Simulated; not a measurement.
# Al5C3: a trial structure relaxed, part 2 of 4

Where does this trial cell of Al5C3 go when cell and atoms are let free?

DFT PBE, scalar-relativistic, plane waves, PAW.

## (4) Rough relaxation on the coarse mesh

The input, input.yaml:

```yaml
crystal:
  lattice:
    - [-3.17140267, 3.17140267, 3.17140267]
    - [3.17140267, -3.17140267, 3.17140267]
    - [3.17140267, 3.17140267, -3.17140267]
  atoms:
    - { symbol: Al, position: [0.3757811, 0.3757811, 0.3757811] }
    - { symbol: Al, position: [0.0, 0.0, 0.6242189] }
    - { symbol: Al, position: [0.0, 0.6242189, 0.0] }
    - { symbol: Al, position: [0.6242189, 0.0, 0.0] }
    - { symbol: Al, position: [0.0, 0.0, 0.0] }
    - { symbol: C, position: [0.0, 0.5, 0.5] }
    - { symbol: C, position: [0.5, 0.0, 0.5] }
    - { symbol: C, position: [0.5, 0.5, 0.0] }
basis:
  ecutwfc: 420
kpoints:
  mp_grid: { grid: [4, 4, 4] }
hamiltonian:
  xc: pbe
scf:
  occupations: { method: gaussian, width: 0.1 }
  lower_state_search: "off"
output:
  forces: true
  stress: true
  eigenvalues: true
relax:
  adjacent_minimum: "off"
  f_tol: 0.04
  max_steps: 70
  cell: { stress_tol: 0.4 }
```

Started as:

```console
$ dft run input.yaml --threads 1 --pin off --max-ram 2048MiB --backend cpu --events-out ev --progress --plain --runs-dir out
```

What it wrote:

```text
Warning: RAYON_NUM_THREADS=1 ignored (pool sized by the plan → 1); use --threads N
Engine: dft, x86_64-unknown-linux-gnu
Pseudopotentials: kind: paw
Pseudopotential: Al, paw, valence charge 3, recommended cutoff 420 eV (normal), Al.paw
Pseudopotential: C, paw, valence charge 4, recommended cutoff 420 eV (normal), C.paw
Functional definition: PBE
  parameter kappa = 0.804
  parameter beta = 0.06672455060314922
  exchange = pbe_x(kappa = kappa, mu = beta*pi^2/3)
  correlation = pbe_c(beta = beta)
Crystal: 8 atoms, lattice volume = 127.589 Å³
Basis set: ecut = 420 eV, 2491 PW (Γ), exchange–correlation on 80×80×80 points (8 copies of the dense FFT grid, shifted against one another)
Bands: 22, of which v1, the nominal top of the filled ones, is band 14 counted from 1 (13 counted from 0)
Symmetry: 24 space group operations
Space group: I-43m (ITA 217), of the structure as read, at distance tolerance 5.0e-5 Å
k-points: 8 of 64 (time reversal used)
Non-local potential: Al, projectors of the file, l = 0: 2, l = 1: 2, l = 2: 1
Non-local potential: C, projectors of the file, l = 0: 2, l = 1: 2, l = 2: 1
PAW form: soft (Blöchl's): semilocal exchange-correlation on the pseudo side does not see the compensation charge
PAW one-centre angular grid: Al, 110 points (default); XC on 64 Gauss nodes
PAW one-centre angular grid: C, 110 points (default); XC on 64 Gauss nodes
Initial density: superposition of atomic densities (neutral atoms: chi_scale 0, normalization atom), corrected by the library's trained network
Initial wavefunctions: pseudopotential atomic-orbital guess
Functional: x = pbe(κ = 0.804, μ = 0.2195149727645171), c = pbe(β = 0.06672455060314922)
SCF iter   1: F=—  HF=-3420.580629 eV  |F-HF|=—  |Δ(HF+E_count)|=         —  Δρ=3.09e-3  dr2=1.34e-2  ethr=1.77e-3  ⟨swp⟩=6.0  Hψ=965  notcnv=0
preconditioner: auto → Resta (q_TF=auto, 2.106 Å⁻¹)  ε∞=7.4  [insulator: Δε(μ)=0.167 eV  Ē_g=6.733 eV  σ=0.100 eV  W_gap=0.76  n_scr=18 (ndim 8)  ℏωp=17.1 eV  f_vac=0.000  D(μ)=2.57/eV (n_scr^D=12)  ε∞_Penn≈7.4]
SCF iter   2: F=—  HF=-3420.579896 eV  |F-HF|=—  |Δ(HF+E_count)|=   7.33e-4  Δρ=1.51e-3  dr2=3.18e-3  ethr=4.95e-5  ⟨swp⟩=1.8  Hψ=291  notcnv=0  defer=2
SCF iter   3: F=—  HF=-3420.579666 eV  |F-HF|=—  |Δ(HF+E_count)|=   2.30e-4  Δρ=3.83e-4  dr2=2.52e-4  ethr=1.18e-5  ⟨swp⟩=2.5  Hψ=243  notcnv=0  defer=2
SCF iter   4: F=—  HF=-3420.579639 eV  |F-HF|=—  |Δ(HF+E_count)|=   2.76e-5  Δρ=9.91e-5  dr2=1.89e-5  ethr=9.32e-7  ⟨swp⟩=1.5  Hψ=194  notcnv=0  defer=2
SCF iter   5: F=—  HF=-3420.579673 eV  |F-HF|=—  |Δ(HF+E_count)|=   3.39e-5  Δρ=1.62e-5  dr2=2.47e-7  ethr=6.98e-8  ⟨swp⟩=2.4  Hψ=229  notcnv=0  defer=2
SCF iter   6: F=-3420.579673 eV  HF=-3420.579673 eV  |F-HF|=2.65e-8  |Δ(HF+E_count)|=   1.98e-8  Δρ=3.46e-6  dr2=3.35e-8  ethr=3.70e-10  ⟨swp⟩=8.4  Hψ=771  notcnv=0
SCF 1 converged in 6 iterations: F = -3420.579673 eV  dr2 = 3.35e-8
relax step   1: F+E_penalty+E_count = -3420.57967267 eV  Δ(F+E_penalty+E_count) = +0.000e0 eV  max|allowed force component| = 3.996e0 eV/Å  Δτ_max = 0.0000 Å  P = +2.586 GPa  Ω = 127.589 Å³  (6 SCF iters, dr2 threshold 1.00e-7 eV, accepted)
Crystal: 8 atoms, lattice volume = 122.755 Å³
Basis set: ecut = 420 eV, 2347 PW (Γ), exchange–correlation on 80×80×80 points (8 copies of the dense FFT grid, shifted against one another)
Initial density: handed on by an earlier stage of this run
Initial wavefunctions: those handed on with the density
iter 1 solved again at ethr=2.46e-3 eV; its pass at ethr=3.10e-3 eV (dr2=6.64e-1 eV) is discarded
SCF iter   1: F=—  HF=-3424.921490 eV  |F-HF|=—  |Δ(HF+E_count)|=         —  Δρ=1.52e-2  dr2=6.59e-1  ethr=2.46e-3  ⟨swp⟩=1.0  Hψ=1157  notcnv=0
preconditioner: auto → Resta (q_TF=auto, 2.120 Å⁻¹)  ε∞=7.3  [insulator: Δε(μ)=0.144 eV  Ē_g=6.923 eV  σ=0.100 eV  W_gap=0.54  n_scr=18 (ndim 8)  ℏωp=17.4 eV  f_vac=0.000  D(μ)=2.65/eV (n_scr^D=12)  ε∞_Penn≈7.3]
SCF iter   2: F=—  HF=-3424.790257 eV  |F-HF|=—  |Δ(HF+E_count)|=   1.31e-1  Δρ=6.16e-3  dr2=8.60e-2  ethr=2.44e-3  ⟨swp⟩=1.9  Hψ=201  notcnv=0
SCF iter   3: F=—  HF=-3424.773492 eV  |F-HF|=—  |Δ(HF+E_count)|=   1.68e-2  Δρ=1.71e-3  dr2=3.96e-3  ethr=3.19e-4  ⟨swp⟩=2.4  Hψ=300  notcnv=0  defer=2
SCF iter   4: F=—  HF=-3424.772519 eV  |F-HF|=—  |Δ(HF+E_count)|=   9.73e-4  Δρ=2.77e-4  dr2=1.74e-4  ethr=1.47e-5  ⟨swp⟩=1.9  Hψ=263  notcnv=0  defer=2
SCF iter   5: F=—  HF=-3424.772462 eV  |F-HF|=—  |Δ(HF+E_count)|=   5.66e-5  Δρ=4.18e-5  dr2=1.23e-6  ethr=6.44e-7  ⟨swp⟩=2.0  Hψ=229  notcnv=0  defer=2
SCF iter   6: F=-3424.772462 eV  HF=-3424.772462 eV  |F-HF|=1.96e-8  |Δ(HF+E_count)|=   1.44e-7  Δρ=4.10e-6  dr2=3.31e-8  ethr=2.96e-9  ⟨swp⟩=7.6  Hψ=854  notcnv=0
SCF 2 converged in 6 iterations: F = -3424.772462 eV  dr2 = 3.31e-8
relax step   2: F+E_penalty+E_count = -3424.77246204 eV  Δ(F+E_penalty+E_count) = -4.193e0 eV  max|allowed force component| = 2.288e0 eV/Å  Δτ_max = 0.1949 Å  P = -6.095 GPa  Ω = 122.755 Å³  energy of the carried Pulay correction = +4.572e-3 eV  (6 SCF iters, dr2 threshold 8.00e-7 eV, accepted)
Crystal: 8 atoms, lattice volume = 110.587 Å³
Basis set: ecut = 420 eV, 2171 PW (Γ), exchange–correlation on 80×80×80 points (8 copies of the dense FFT grid, shifted against one another)
iter 1 solved again at ethr=1.02e-3 eV; its pass at ethr=3.10e-3 eV (dr2=2.76e-1 eV) is discarded
SCF iter   1: F=—  HF=-3427.801015 eV  |F-HF|=—  |Δ(HF+E_count)|=         —  Δρ=1.17e-2  dr2=2.75e-1  ethr=1.02e-3  ⟨swp⟩=1.0  Hψ=1134  notcnv=0
preconditioner: auto → Kerker (q_TF=auto, 2.157 Å⁻¹)  [metal: Δε(μ)=0.027 eV  Ē_g=7.428 eV  σ=0.100 eV  W_gap=0.15  n_scr=18 (ndim 8)  ℏωp=18.3 eV  f_vac=0.000  D(μ)=2.56/eV (n_scr^D=12)]
SCF iter   2: F=—  HF=-3427.760859 eV  |F-HF|=—  |Δ(HF+E_count)|=   4.02e-2  Δρ=5.65e-3  dr2=6.14e-2  ethr=1.02e-3  ⟨swp⟩=1.4  Hψ=183  notcnv=0
SCF iter   3: F=—  HF=-3427.750541 eV  |F-HF|=—  |Δ(HF+E_count)|=   1.03e-2  Δρ=1.13e-3  dr2=1.58e-3  ethr=2.27e-4  ⟨swp⟩=2.5  Hψ=238  notcnv=0
SCF iter   4: F=—  HF=-3427.750040 eV  |F-HF|=—  |Δ(HF+E_count)|=   5.01e-4  Δρ=1.23e-4  dr2=2.01e-5  ethr=5.84e-6  ⟨swp⟩=2.6  Hψ=270  notcnv=0
SCF iter   5: F=—  HF=-3427.750004 eV  |F-HF|=—  |Δ(HF+E_count)|=   3.58e-5  Δρ=2.88e-5  dr2=9.59e-7  ethr=7.45e-8  ⟨swp⟩=2.2  Hψ=268  notcnv=0
SCF iter   6: F=-3427.750004 eV  HF=-3427.750004 eV  |F-HF|=2.35e-9  |Δ(HF+E_count)|=   1.02e-7  Δρ=2.99e-6  dr2=8.28e-9  ethr=2.96e-9  ⟨swp⟩=5.1  Hψ=740  notcnv=0
SCF 3 converged in 6 iterations: F = -3427.750004 eV  dr2 = 8.28e-9
relax step   3: F+E_penalty+E_count = -3427.75000372 eV  Δ(F+E_penalty+E_count) = -2.978e0 eV  max|allowed force component| = 1.439e0 eV/Å  Δτ_max = 0.1946 Å  P = -7.542 GPa  Ω = 110.587 Å³  energy of the carried Pulay correction = +1.690e-2 eV  (6 SCF iters, dr2 threshold 8.00e-7 eV, accepted)
Crystal: 8 atoms, lattice volume = 97.609 Å³
Basis set: ecut = 420 eV, 1865 PW (Γ), exchange–correlation on 80×80×80 points (8 copies of the dense FFT grid, shifted against one another)
iter 1 solved again at ethr=4.10e-4 eV; its pass at ethr=3.10e-3 eV (dr2=1.11e-1 eV) is discarded
SCF iter   1: F=—  HF=-3429.548902 eV  |F-HF|=—  |Δ(HF+E_count)|=         —  Δρ=9.46e-3  dr2=1.11e-1  ethr=4.10e-4  ⟨swp⟩=1.0  Hψ=1151  notcnv=0
preconditioner: auto → Resta (q_TF=auto, 2.202 Å⁻¹)  ε∞=6.8  [insulator: Δε(μ)=0.206 eV  Ē_g=8.117 eV  σ=0.100 eV  W_gap=0.58  n_scr=18 (ndim 8)  ℏωp=19.5 eV  f_vac=0.000  D(μ)=2.09/eV (n_scr^D=12)  ε∞_Penn≈6.8]
SCF iter   2: F=—  HF=-3429.529786 eV  |F-HF|=—  |Δ(HF+E_count)|=   1.91e-2  Δρ=4.55e-3  dr2=2.10e-2  ethr=4.10e-4  ⟨swp⟩=1.0  Hψ=176  notcnv=0
SCF iter   3: F=—  HF=-3429.525890 eV  |F-HF|=—  |Δ(HF+E_count)|=   3.90e-3  Δρ=9.26e-4  dr2=6.53e-4  ethr=7.78e-5  ⟨swp⟩=2.1  Hψ=242  notcnv=0
SCF iter   4: F=—  HF=-3429.525777 eV  |F-HF|=—  |Δ(HF+E_count)|=   1.13e-4  Δρ=5.83e-5  dr2=4.18e-6  ethr=2.42e-6  ⟨swp⟩=1.1  Hψ=188  notcnv=0
iter 5 did not close the SCF: its close was put off for the readings that it lacked (scf_convergence_deferred on its scf_iter line)
SCF iter   5: F=-3429.525774 eV  HF=-3429.525774 eV  |F-HF|=2.83e-7  |Δ(HF+E_count)|=   2.29e-6  Δρ=1.64e-5  dr2=3.75e-7  ethr=1.55e-8  ⟨swp⟩=2.1  Hψ=267  notcnv=0
SCF iter   6: F=-3429.525774 eV  HF=-3429.525774 eV  |F-HF|=1.64e-9  |Δ(HF+E_count)|=   7.88e-8  Δρ=2.11e-6  dr2=3.96e-9  ethr=1.39e-9  ⟨swp⟩=2.9  Hψ=668  notcnv=0
SCF 4 converged in 6 iterations: F = -3429.525774 eV  dr2 = 3.96e-9
relax step   4: F+E_penalty+E_count = -3429.52577434 eV  Δ(F+E_penalty+E_count) = -1.776e0 eV  max|allowed force component| = 6.056e-1 eV/Å  Δτ_max = 0.1948 Å  P = -1.370 GPa  Ω = 97.609 Å³  energy of the carried Pulay correction = +3.153e-2 eV  (6 SCF iters, dr2 threshold 8.00e-7 eV, accepted)
Crystal: 8 atoms, lattice volume = 95.715 Å³
iter 1 solved again at ethr=2.27e-5 eV; its pass at ethr=3.10e-3 eV (dr2=6.14e-3 eV) is discarded
SCF iter   1: F=—  HF=-3429.726119 eV  |F-HF|=—  |Δ(HF+E_count)|=         —  Δρ=2.79e-3  dr2=5.23e-3  ethr=2.27e-5  ⟨swp⟩=1.0  Hψ=1114  notcnv=0
preconditioner: auto → Resta (q_TF=auto, 2.209 Å⁻¹)  ε∞=6.8  [insulator: Δε(μ)=0.251 eV  Ē_g=8.222 eV  σ=0.100 eV  W_gap=0.58  n_scr=18 (ndim 8)  ℏωp=19.7 eV  f_vac=0.000  D(μ)=2.08/eV (n_scr^D=12)  ε∞_Penn≈6.8]
SCF iter   2: F=—  HF=-3429.725884 eV  |F-HF|=—  |Δ(HF+E_count)|=   2.35e-4  Δρ=1.59e-3  dr2=1.48e-3  ethr=1.94e-5  ⟨swp⟩=1.0  Hψ=176  notcnv=0
SCF iter   3: F=—  HF=-3429.725959 eV  |F-HF|=—  |Δ(HF+E_count)|=   7.45e-5  Δρ=2.01e-4  dr2=2.33e-5  ethr=5.47e-6  ⟨swp⟩=1.0  Hψ=176  notcnv=0
SCF iter   4: F=—  HF=-3429.725996 eV  |F-HF|=—  |Δ(HF+E_count)|=   3.73e-5  Δρ=2.13e-5  dr2=3.58e-7  ethr=8.63e-8  ⟨swp⟩=2.1  Hψ=248  notcnv=0
iter 5 did not close the SCF: its close was put off for the readings that it lacked (scf_convergence_deferred on its scf_iter line)
SCF iter   5: F=-3429.725996 eV  HF=-3429.725996 eV  |F-HF|=2.45e-10  |Δ(HF+E_count)|=   4.79e-8  Δρ=1.71e-6  dr2=1.83e-9  ethr=1.33e-9  ⟨swp⟩=2.2  Hψ=254  notcnv=0
SCF iter   6: F=-3429.725996 eV  HF=-3429.725996 eV  |F-HF|=2.23e-11  |Δ(HF+E_count)|=  7.41e-11  Δρ=2.24e-7  dr2=4.62e-11  ethr=6.77e-12  ⟨swp⟩=1.1  Hψ=493  notcnv=0
SCF 5 converged in 6 iterations: F = -3429.725996 eV  dr2 = 4.62e-11
relax step   5: F+E_penalty+E_count = -3429.72599596 eV  Δ(F+E_penalty+E_count) = -2.002e-1 eV  max|allowed force component| = 6.073e-3 eV/Å  Δτ_max = 0.0989 Å  P = +0.191 GPa  Ω = 95.715 Å³  energy of the carried Pulay correction = +3.381e-2 eV  (6 SCF iters, dr2 threshold 8.00e-7 eV, accepted)
Basis set: ecut = 420 eV, 1865 PW (Γ), exchange–correlation on 72×72×72 points (8 copies of the dense FFT grid, shifted against one another)
Initial wavefunctions: pseudopotential atomic-orbital guess (no wavefunctions were taken with the density)
iter 1 solved again at ethr=1.30e-7 eV; its pass at ethr=3.10e-3 eV (dr2=3.51e-5 eV) is discarded
SCF iter   1: F=—  HF=-3429.715618 eV  |F-HF|=—  |Δ(HF+E_count)|=         —  Δρ=3.77e-4  dr2=2.08e-5  ethr=1.30e-7  ⟨swp⟩=2.8  Hψ=1300  notcnv=0
preconditioner: auto → Resta (q_TF=auto, 2.209 Å⁻¹)  ε∞=6.8  [insulator: Δε(μ)=0.264 eV  Ē_g=8.221 eV  σ=0.100 eV  W_gap=0.58  n_scr=18 (ndim 8)  ℏωp=19.7 eV  f_vac=0.000  D(μ)=2.08/eV (n_scr^D=12)  ε∞_Penn≈6.8]
SCF iter   2: F=—  HF=-3429.715693 eV  |F-HF|=—  |Δ(HF+E_count)|=   7.46e-5  Δρ=1.97e-4  dr2=4.63e-6  ethr=7.72e-8  ⟨swp⟩=2.0  Hψ=272  notcnv=0
SCF iter   3: F=—  HF=-3429.715709 eV  |F-HF|=—  |Δ(HF+E_count)|=   1.60e-5  Δρ=1.61e-5  dr2=3.94e-8  ethr=1.71e-8  ⟨swp⟩=2.0  Hψ=272  notcnv=0
iter 4 did not close the SCF: its close was put off for the readings that it lacked (scf_convergence_deferred on its scf_iter line)
SCF iter   4: F=-3429.715709 eV  HF=-3429.715709 eV  |F-HF|=1.35e-10  |Δ(HF+E_count)|=   1.25e-7  Δρ=9.36e-7  dr2=3.03e-10  ethr=1.46e-10  ⟨swp⟩=2.0  Hψ=278  notcnv=0
iter 5 did not close the SCF: its close was put off for the readings that it lacked (scf_convergence_deferred on its scf_iter line)
SCF iter   5: F=-3429.715709 eV  HF=-3429.715709 eV  |F-HF|=2.73e-12  |Δ(HF+E_count)|=  1.36e-10  Δρ=7.06e-8  dr2=5.87e-12  ethr=1.12e-12  ⟨swp⟩=2.6  Hψ=283  notcnv=0
SCF iter   6: F=-3429.715709 eV  HF=-3429.715709 eV  |F-HF|=1.36e-12  |Δ(HF+E_count)|=  9.09e-13  Δρ=1.19e-8  dr2=1.83e-13  ethr=1.00e-12  ⟨swp⟩=1.0  Hψ=384  notcnv=0
SCF 6 converged in 6 iterations: F = -3429.715709 eV  dr2 = 1.83e-13
relax step   6: F+E_penalty+E_count = -3429.71570864 eV  Δ(F+E_penalty+E_count) = +1.029e-2 eV  max|allowed force component| = 6.075e-3 eV/Å  Δτ_max = 0.0000 Å  P = +0.000 GPa  Ω = 95.715 Å³  stress off target by 1.59e-5 GPa  SCF on the basis re-selected at this cell (its energy is not comparable with the rows above)  (6 SCF iters)
basis re-selected at this cell: Δ(F+E_penalty+E_count) = +1.029e-2 eV, ΔP = -0.191 GPa vs the last step (what re-selecting the basis moved, of the pressure what is left beyond the Pulay correction that the steps carried, after the strain that the cell walked since its last selection, with what the two solves' SCF thresholds leave and, on support functions, any second-order correction that the steps lacked; it is no measure of the basis error at this ecutwfc). The dense FFT grid was sized anew with the basis: this SCF ran on 36×36×36 points, the steps before it on 40×40×40, so part of this shift can come from that change (see relax.cell in the input reference). This SCF's stress stands 1.59e-5 GPa from its target on what of the cell is left free (relax.cell.stress_tol is 4.00e-1 GPa) and its largest allowed force component is 6.07e-3 eV/Å (relax.f_tol is 4.00e-2 eV/Å): within both
SCF converged after 6 iterations
Free energy (F): -3429.715709 eV
Harris-Foulkes:  -3429.715709 eV  (|F-HF|=1.36e-12)
Internal energy: -3429.705310 eV  (E = F + TS)
E sigma→0 (E₀):  -3429.710509 eV
Entropy (-TS):   -0.010399 eV (-1.300 meV/atom)
Fermi energy:    9.065356 eV
--- Per-component energies (eV) ---
  E_band       = 99.459012
  E_kinetic    = 360.523589
  E_local      = -192.184323  (includes V_loc(G=0)·N_el)
  E_nonlocal   = 134.938130
  E_hartree    = 74.503849
  E_xc         = -340.358538
  E_vxc        = -320.127848  (∫ρ·V_xc dr)
  E_paw        = -2630.062094  (= ΣΔE_a)
  E_vpaw       = -32.698233  (= ΣTr[D̂ρ^β])
  E_aug_tail   = -0.000004  (compensation charges beyond the density's cutoff)
  E_ewald      = -837.065919
  E_smearing   = -0.010399  (= −TS)
  E_closure    = -0.000000  (closes the sum)
  Σ components = -3429.715709   (vs F -3429.715709, Δ=0.00e0)
--- Forces (eV/Å), atoms counted from 1 ---
  atom   1  Al    -0.00607499    -0.00607499    -0.00607499
  atom   2  Al     0.00607499     0.00607499    -0.00607499
  atom   3  Al     0.00607499    -0.00607499     0.00607499
  atom   4  Al    -0.00607499     0.00607499     0.00607499
  atom   5  Al     0.00000000    -0.00000000    -0.00000000
  atom   6  C      0.00000000    -0.00000000     0.00000000
  atom   7  C      0.00000000    -0.00000000    -0.00000000
  atom   8  C      0.00000000    -0.00000000     0.00000000
  max |Σ_I F_I| component: 6.02e-18 eV/Å
--- Stress (GPa, compression-positive) ---
        0.000016       0.000000       0.000000
       -0.000000       0.000016       0.000000
        0.000000      -0.000000       0.000016
  P = ⅓ Tr σ = 0.0000 GPa (0.000 kbar)
--- Band table (eV; the first three rows and the last of 8) ---
  k-point 0: bands = ["-4.7511", "-0.1014", "-0.1014", "3.6702", "3.7104", "3.7104", "3.7104", "3.7819", "3.7819", "3.7819", "6.5114", "6.5114", "6.5114", "9.3143", "9.3143", "9.3143", "12.4968", "12.4968", "12.4968", "12.9093", "13.9676", "13.9676"]
  k-point 1: bands = ["-4.2766", "-1.0344", "-0.4360", "1.7240", "3.0821", "3.1342", "4.0522", "4.2076", "4.8927", "5.7005", "7.8090", "7.8211", "8.0616", "8.1103", "9.0504", "9.5387", "10.6518", "11.4803", "12.0990", "13.9736", "15.1894", "15.4094"]
  k-point 2: bands = ["-3.1332", "-2.6471", "-0.6945", "1.0824", "2.6761", "2.7213", "5.0031", "5.3146", "5.5966", "5.8231", "7.5208", "7.7748", "8.7893", "8.8479", "9.8334", "10.5958", "10.7802", "11.0047", "11.9997", "12.8247", "13.6667", "14.1695"]
  k-point 7: bands = ["-2.2194", "-2.2194", "-0.9284", "0.7092", "0.7092", "0.7092", "4.2359", "6.3148", "6.3148", "6.3148", "9.4192", "9.4192", "9.4192", "10.0784", "10.0784", "10.0784", "11.9933", "11.9933", "11.9933", "12.7415", "13.5899", "13.5899"]
--- Relaxed structure (5 steps of the walk, 5 accepted, 1 SCFs on fresh bases) ---
  F+E_penalty+E_count = -3429.71570864 eV   max|allowed force component| = 6.075e-3 eV/Å   (the final SCF, on the basis selected at the relaxed cell)
  cell:  # Å, volume = 95.7148 Å³
    - [-2.881639431882726, 2.881639431882726, 2.881639431882726]
    - [2.881639431882726, -2.881639431882726, 2.881639431882726]
    - [2.881639431882726, 2.881639431882726, -2.881639431882726]
  atoms:
    - { symbol: Al, position: [0.5001725932355853, 0.5001725932355853, 0.5001725932355853] }
    - { symbol: Al, position: [0.0, 0.0, 0.4998274067644147] }
    - { symbol: Al, position: [0.0, 0.4998274067644147, 0.0] }
    - { symbol: Al, position: [0.49982740676441473, 0.0, 5.551115123125783e-17] }
    - { symbol: Al, position: [-1.2307260310617748e-18, -6.837366839232081e-19, 8.204840207078504e-19] }
    - { symbol: C, position: [-1.2307260310617744e-18, 0.5, 0.5] }
    - { symbol: C, position: [0.5, -6.8373668392320785e-19, 0.5] }
    - { symbol: C, position: [0.5, 0.5, 8.204840207078483e-19] }
```

Run time: 9.7 s. Hardware: 1 thread of Intel Xeon Platinum 8375C at 2.90GHz (Ice Lake), shared host; peak memory 0.47 GiB.

Step by step:

```
step  energy from step 1 (eV/cell)  largest force component (eV/Å)  pressure (GPa)  volume (Å³)
   1                        0.0000                          3.9957            2.59       127.59
   2                       -4.1928                          2.2881           -6.09       122.75
   3                       -7.1703                          1.4394           -7.54       110.59
   4                       -8.9461                          0.6056           -1.37        97.61
   5                       -9.1463                          0.0061            0.19        95.71
   6                       -9.1360                          0.0061            0.00        95.71
```

Step 1 is the start. Step 6 repeats the geometry before it on a plane-wave basis chosen anew for that cell, so its energy need not be comparable with the rows above.

Lengths and angles in the start's conventional setting:

|  | before | after | change |
| --- | --- | --- | --- |
| a (Å) | 6.343 | 5.763 | -9.1 % |
| b (Å) | 6.343 | 5.763 | -9.1 % |
| c (Å) | 6.343 | 5.763 | -9.1 % |
| volume (Å³/atom) | 15.95 | 11.96 | -25.0 % |
| shortest distance (Å) | 2.064 | 2.495 | +20.9 % |
| space group (0.01 Å) | I-43m | Im-3m | changed |

The run keeps the 24 symmetry operations of the start, so it could not have lowered the symmetry.

## (5) Spin check on a coarse mesh

The input, input.yaml:

```yaml
crystal:
  lattice:
    - [-2.8816394319, 2.8816394319, 2.8816394319]
    - [2.8816394319, -2.8816394319, 2.8816394319]
    - [2.8816394319, 2.8816394319, -2.8816394319]
  atoms:
    - { symbol: Al, position: [0.5, 0.5, 0.5] }
    - { symbol: Al, position: [0.0, 0.0, 0.5] }
    - { symbol: Al, position: [0.0, 0.5, 0.0] }
    - { symbol: Al, position: [0.5, 0.0, 0.0] }
    - { symbol: Al, position: [0.0, 0.0, 0.0] }
    - { symbol: C, position: [0.0, 0.5, 0.5], spin: 1.0 }
    - { symbol: C, position: [0.5, 0.0, 0.5], spin: 1.0 }
    - { symbol: C, position: [0.5, 0.5, 0.0], spin: 1.0 }
basis:
  ecutwfc: 420
kpoints:
  mp_grid: { grid: [4, 4, 4] }
hamiltonian:
  xc: pbe
scf:
  occupations: { method: gaussian, width: 0.1 }
  lower_state_search: "off"
output:
  forces: true
  stress: true
  eigenvalues: true
  populations: true
magnetization:
  spin_polarized: true
```

Started as:

```console
$ dft run input.yaml --threads 1 --pin off --max-ram 2048MiB --backend cpu --events-out ev --progress --plain --runs-dir out
```

What it wrote, shortened:

```text
[...]
SCF converged after 14 iterations
Magnetization: -0.0000 μB (13.5000 up, 13.5000 down)
Absolute magnetization: 0.0000 μB (∫|ρ↑−ρ↓|, with the PAW one-centre terms)
Spin contamination: 0.0000 ħ² per cell (⟨S²⟩ above its minimum at these occupations)
[...]
Free energy (F): -3429.715727 eV
[...]
E sigma→0 (E₀):  -3429.710527 eV
Entropy (-TS):   -0.010399 eV (-1.300 meV/atom)
Fermi energy:    9.065356 eV
[...]
--- Band table (eV; the first three rows and the last of 16) ---
[... band rows left out ...]
[...]
--- Löwdin populations: 8 sites ---
  site symbol       q [e]    m [muB]
     0     Al      2.4210    -0.0000
     1     Al      2.4210    -0.0000
     2     Al      2.4210    -0.0000
     3     Al      2.4210    -0.0000
     4     Al      3.0445     0.0000
     5      C      4.6392    -0.0000
     6      C      4.6392    -0.0000
     7      C      4.6392    -0.0000
  spilling = 0.013104 (of n_electrons = 27.000000)
```

Wall time 3.4 s (1 thread of Intel Xeon Platinum 8375C at 2.90GHz (Ice Lake), shared host); peak memory 0.45 GiB.

Site by site:

```csv
atom,Löwdin electrons
Al1,2.42
Al2,2.42
Al3,2.42
Al4,2.42
Al5,3.04
C6,4.64
C7,4.64
C8,4.64
```

The Löwdin counts miss 0.35 of the 27 electrons, which the atomic orbitals do not span, so they are no charges.

The same cell is solved with trial moments on C. The largest site moment that stays is 0.00 μB and the cell's total 0.00 μB. The workflow keeps spin only above 0.25 μB on a site, so the next run goes without spin.

(Continued in part 3 of 4.)
